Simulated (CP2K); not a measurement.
# MNDO run of C3H10OSi (SMILES CC[SiH2]CO)

Aim: the vertical ionisation energy of C3H10OSi at MNDO, from 2 runs. Input form: an ASE script.

The calculation is run with CP2K 2026.2.

### Step 1. The molecule

The species is C3H10OSi (15 atoms), meant as a singlet with charge 0. SMILES: `CC[SiH2]CO`. Geometry: a rough force-field guess. This is one conformer, not always the lowest.

Bond lengths: C1–C2 1.460 Å, C2–Si3 1.853 Å, Si3–C4 1.897 Å, C4–O5 1.407 Å, C1–H6 1.158 Å, C1–H7 1.084 Å, C1–H8 1.101 Å, C2–H9 1.075 Å, C2–H10 1.089 Å, Si3–H11 1.504 Å, Si3–H12 1.529 Å, C4–H13 1.211 Å, C4–H14 1.060 Å, O5–H15 0.959 Å. Some angles: C1–C2–Si3 114.9°, C2–Si3–C4 113.0°, Si3–C4–O5 118.0°, C1–C2–H9 110.2°, C1–C2–H10 108.2°, Si3–C2–H9 106.7°, Si3–C2–H10 107.4°, C2–C1–H6 112.9°, C2–C1–H7 114.6°, C2–C1–H8 111.6°.

### Step 2. Energy and forces at MNDO

Input file molecule.xyz:

```xyz
15

C     -1.577800    -0.560100    -0.820900
C     -0.189000    -1.009900    -0.803900
Si     0.741500    -0.612300     0.748500
C      0.956500     1.252000     1.026300
O      1.437600     2.028900    -0.043800
H     -1.679100     0.591700    -0.750700
H     -2.186000    -0.943400    -0.009800
H     -2.064400    -0.785600    -1.782200
H      0.355800    -0.561500    -1.614700
H     -0.180200    -2.092700    -0.919700
H      0.082100    -1.247500     1.942100
H      2.152600    -1.197200     0.671200
H     -0.164000     1.665100     1.230100
H      1.470100     1.439800     1.934700
H      0.822500     1.982000    -0.777800
```

Input file cp2k_ase.py:

```python
import numpy as np
from ase.io import read
from ase.calculators.cp2k import CP2K

atoms = read("molecule.xyz")
atoms.set_cell([20.3, 20.1, 19.7])
atoms.center()
cp2k_input = """
&FORCE_EVAL
  METHOD Quickstep
  &DFT
    CHARGE 0
    MULTIPLICITY 1
    ! Quickstep
    &QS
      METHOD MNDO
      EPS_DEFAULT 1.0E-10
      &SE
        &COULOMB
          CUTOFF [angstrom] 50
          RC_RANGE [angstrom] 0
        &END COULOMB
        &EXCHANGE
          CUTOFF [angstrom] 50
          RC_RANGE [angstrom] 0
        &END EXCHANGE
      &END SE
    &END QS
    &POISSON
      PERIODIC NONE
      POISSON_SOLVER ANALYTIC
    &END POISSON
    ! SCF settings
    &SCF
      SCF_GUESS ATOMIC
      EPS_SCF 1.0E-06
      MAX_SCF 80
      ADDED_MOS 8
      &DIAGONALIZATION
        ALGORITHM STANDARD
      &END DIAGONALIZATION
      &MIXING
        METHOD DIRECT_P_MIXING
        ALPHA 0.4
      &END MIXING
    &END SCF
    ! extra output
    &PRINT
      &MOMENTS
        PERIODIC F
        REFERENCE COM
        MAX_MOMENT 1
      &END MOMENTS
      &MO ON
        ENERGIES T
        OCCUPATION_NUMBERS T
        NDIGITS 6
        &EACH
          QS_SCF 0
        &END EACH
        ADD_LAST NUMERIC
      &END MO
      &HIRSHFELD OFF
      &END HIRSHFELD
    &END PRINT
  &END DFT
  &SUBSYS
  &END SUBSYS
&END FORCE_EVAL
"""
calc = CP2K(command="cp2k.psmp -s", label="job", inp=cp2k_input, basis_set=None, basis_set_file=None, potential_file=None, pseudo_potential=None, xc=None, cutoff=None, max_scf=None, charge=None, uks=False,
            force_eval_method=None, print_level="LOW", poisson_solver=None, stress_tensor=False)
atoms.calc = calc
e = atoms.get_potential_energy()
f = atoms.get_forces()
print(f"energy = {e:.6f} eV")
print("forces (eV/angstrom):")
for s, v in zip(atoms.get_chemical_symbols(), f):
    print(f"{s:2s} {v[0]:10.5f} {v[1]:10.5f} {v[2]:10.5f}")
```

Launch:

```bash
$ OMP_NUM_THREADS=1 python cp2k_ase.py
```

What it wrote:

```text
energy = -935.899910 eV
forces (eV/angstrom):
C    -2.02498    2.99165   -0.61663
C     1.85385   -0.11719    2.34430
Si    1.55513   -0.73987    1.11145
C    -4.22387   -0.29087   -2.30058
O    -0.07168   -0.64101    0.39140
H     0.24687   -1.30011    0.00469
H    -0.53887   -0.54439    0.68558
H    -0.33132   -0.32581   -0.32658
H     0.77244    0.35236   -1.25867
H     0.25137   -0.93110   -0.24547
H     0.85446    1.00074   -1.66664
H    -2.23387    0.82939    0.06430
H     2.06561   -0.92217   -0.02188
H     1.34512    0.50998    1.34652
H     0.47973    0.12839    0.48820
```

job.out:

```text
CP2K| version string:                                       CP2K version 2026.2
 CP2K| Input file name                                                   job.inp

[... 19 lines left out ...]
 *** WARNING in qs_kind_types.F:2264 :: Information provided in the input ***
[... 5 lines left out ...]
 *** WARNING in qs_kind_types.F:2264 :: Information provided in the input ***
[... 74 lines left out ...]
  *** SCF run converged in    16 steps ***
[... 9 lines left out ...]
  Heat of formation [kcal/mol]:                               -58.09897352599117
[... 14 lines left out ...]
 SE_DIPOLE| Moment [a.u.]           0.54889378       0.40352096       0.07817898
[... 1 line left out ...]
 SE_DIPOLE| Derivative [a.u.]       0.00000000       0.00000000       0.00000000
[... 27 lines left out ...]
 -------------------------------------------------------------------------------
```

Wall time 1.6 s (1 thread of Intel Xeon Platinum 8488C (Sapphire Rapids), shared host); peak memory 0.19 GiB.

### Step 3. The doublet cation at the same level

molecule.xyz is that of step 2.

Input file job.py:

```python
import numpy as np
from ase.io import read
from ase.calculators.cp2k import CP2K

atoms = read("molecule.xyz")
atoms.set_cell([20.3, 20.1, 19.7])
atoms.center()
inp = """
&FORCE_EVAL
  METHOD QUICKSTEP
  &DFT
    CHARGE 1
    MULTIPLICITY 2
    UNRESTRICTED_KOHN_SHAM T
    &QS
      METHOD MNDO
      EPS_DEFAULT 1.0E-10
      &SE
        &COULOMB
          CUTOFF [angstrom] 50
          RC_RANGE [angstrom] 0
        &END COULOMB
        &EXCHANGE
          CUTOFF [angstrom] 50
          RC_RANGE [angstrom] 0
        &END EXCHANGE
      &END SE
    &END QS
    &POISSON
      PERIODIC NONE
      POISSON_SOLVER ANALYTIC
    &END POISSON
    &SCF
      SCF_GUESS ATOMIC
      EPS_SCF 1.0E-06
      MAX_SCF 30
      &OT ON
        MINIMIZER DIIS
        PRECONDITIONER FULL_ALL
      &END OT
      &OUTER_SCF
        EPS_SCF 1.0E-06
        MAX_SCF 8
      &END OUTER_SCF
    &END SCF
    &PRINT
      &MOMENTS
        PERIODIC F
        REFERENCE COM
        MAX_MOMENT 1
      &END MOMENTS
      &MO_CUBES
        NLUMO 1
        NHOMO -1
        WRITE_CUBE F
      &END MO_CUBES
      &HIRSHFELD OFF
      &END HIRSHFELD
    &END PRINT
  &END DFT
  &SUBSYS
  &END SUBSYS
&END FORCE_EVAL
"""
calculator = CP2K(command="cp2k.psmp -s", label="gas", inp=inp, basis_set=None, basis_set_file=None, potential_file=None, pseudo_potential=None, xc=None, cutoff=None, max_scf=None, charge=None, uks=False,
            force_eval_method=None, print_level="LOW", poisson_solver=None, stress_tensor=False)
atoms.calc = calculator
e = atoms.get_potential_energy()
f = atoms.get_forces()
print(f"energy = {e:.6f} eV")
print("forces (eV/angstrom):")
for s, v in zip(atoms.get_chemical_symbols(), f):
    print(f"{s:2s} {v[0]:10.5f} {v[1]:10.5f} {v[2]:10.5f}")
```

Launch:

```bash
$ OMP_NUM_THREADS=1 python job.py
```

What it wrote:

```text
energy = -926.146187 eV
forces (eV/angstrom):
C    -2.22212    2.89995   -0.65800
C     2.03986    0.37683    2.47597
Si    0.89751   -4.17701    0.78682
C    -2.37028    4.52481   -3.78188
O    -0.99458   -2.95533    2.87107
H     0.29915   -1.24939    0.02136
H    -0.52467   -0.53716    0.67996
H    -0.29409   -0.31693   -0.30387
H     0.76408    0.31512   -1.31794
H     0.26468   -0.94576   -0.20848
H     0.88551    1.39579   -1.65094
H    -2.15241    1.33534    0.08629
H     1.53080   -1.36773   -0.35371
H     1.67641    0.10293    1.51571
H     0.20017    0.59853   -0.16237
```

gas.out:

```text
CP2K| version string:                                       CP2K version 2026.2
 CP2K| Input file name                                                   gas.inp

[... 16 lines left out ...]
 *** WARNING in qs_kind_types.F:2264 :: Information provided in the input ***
[... 8 lines left out ...]
 *** WARNING in qs_kind_types.F:2264 :: Information provided in the input ***
[... 94 lines left out ...]
  Heat of formation [kcal/mol]:                               166.98340708836790
[... 22 lines left out ...]
  *** SCF run converged in     9 steps ***
[... 11 lines left out ...]
  outer SCF iter =    2 RMS gradient =   0.93E-06 energy =        -34.0352476141
[... 3 lines left out ...]
 SE_DIPOLE| Moment [a.u.]          -0.34352499      -1.16880150      -0.59240579
[... 3 lines left out ...]
 *** WARNING in qs_scf_post_se.F:140 :: Printing of MO cube files not ***
[... 28 lines left out ...]
 -------------------------------------------------------------------------------
```

Run time: 2.2 s. Hardware: 1 thread of Intel Xeon Platinum 8488C (Sapphire Rapids), shared host; peak memory 0.19 GiB.

### Step 4. Summary of results

At MNDO:

| quantity | value |
| --- | --- |
| singlet C3H10OSi: total energy | -34.39369 Eh |
| singlet C3H10OSi: dipole moment | 1.74 D |
| singlet C3H10OSi: HOMO energy | -10.28 eV |
| singlet C3H10OSi: LUMO energy | 1.53 eV |
| singlet C3H10OSi: HOMO–LUMO gap | 11.81 eV |
| singlet C3H10OSi: heat of formation | -58.1 kcal/mol |
| doublet cation: total energy | -34.03525 Eh |
| doublet cation: heat of formation | 166.8 kcal/mol |
| vertical ionisation energy (to the doublet cation) | 9.754 eV |

In words: Removing an electron at fixed nuclei costs 9.75 eV (225 kcal/mol).
